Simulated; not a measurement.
What does this script print? It uses the Python package of the program (0.2.0).

Script `c2h3cl2si.py`:
```python
"""Vertical ionisation energy and electron affinity of C2H3Cl2Si."""

import dft as az

BASIS = "def2-SVPD"
XC = "hf"


def energy(molecule, charge=0, unpaired=0):
    calc = molecule.calculation().basis(gaussian=BASIS).functional(XC).accuracy("medium")
    if charge:
        calc = calc.charge(charge)
    if unpaired:
        calc = calc.spin("collinear", total=unpaired)
    return calc.run(threads=1).report["free_energy_ev"]

geometry_ang = [
    ("C", (-0.4501, 1.4126, 0.8747)),
    ("C", (-0.2022, 0.193, 0.776)),
    ("Si", (0.2324, -0.5638, -0.806)),
    ("Cl", (-0.9709, -2.0984, -1.0415)),
    ("Cl", (2.096, -1.4095, -0.4708)),
    ("H", (-0.7474, 2.5084, 0.9453)),
    ("H", (-0.192, -0.437, 1.6574)),
    ("H", (0.3263, 0.3376, -1.9909)),
]
mol = az.Crystal.molecule()
for symbol, xyz in geometry_ang:
    mol = mol.atom(symbol, xyz)

# delta-SCF style differences, no relaxation
parent = energy(mol, 0, 1)
cation = energy(mol, 1, 0)
print(f"E(N)   = {parent:.5f} eV")
print(f"E(N-1) = {cation:.5f} eV  (0 unpaired)")
print(f"vertical ionisation energy {cation - parent:.3f} eV")
anion = energy(mol, -1, 0)
print(f"E(N+1) = {anion:.5f} eV  (0 unpaired)")
print(f"vertical electron affinity {parent - anion:.3f} eV" + ("" if anion < parent else " (unbound in this basis)"))
print(f"fundamental gap IP - EA = {cation + anion - 2 * parent:.3f} eV")
```

```console
$ python c2h3cl2si.py
E(N)   = -34966.48028 eV
E(N-1) = -34958.70804 eV  (0 unpaired)
vertical ionisation energy 7.772 eV
E(N+1) = -34965.14873 eV  (0 unpaired)
vertical electron affinity -1.332 eV (unbound in this basis)
fundamental gap IP - EA = 9.104 eV
```

At this unrelaxed geometry removing an electron costs 7.77 eV and an added one is unbound in this basis (by 1.33 eV).

What to keep in mind:
- These settings explore the input space; basis and method may be short of convergence.
- The geometry is a force-field or estimated start, not a minimum of this method, and the basis set is short of its limit. All parts are taken at fixed geometry, without zero-point energy. At an unrelaxed start these energies can be a whole eV from those at the minimum, and a small affinity can change sign.
- The species is open-shell (spin multiplicity 2).
- The expectation value of S² is noticeably off S(S+1) in at least one run, so that state is spin-contaminated.
- Hartree-Fock leaves correlation out, so bond, atomisation and ionisation energies come out well too low.
- Only the spin states typed were run; another state of an ion can lie lower, by up to an eV or two.
- A negative electron affinity means that the anion is unbound here; its size hangs on the basis and tends to about zero as the basis grows, and so does its part in any gap built on it.
- Hardware and time: 16 s on 1 thread of Intel(R) Xeon(R) Processor @ 2.30GHz (shared host), peak memory 0.51 GiB.
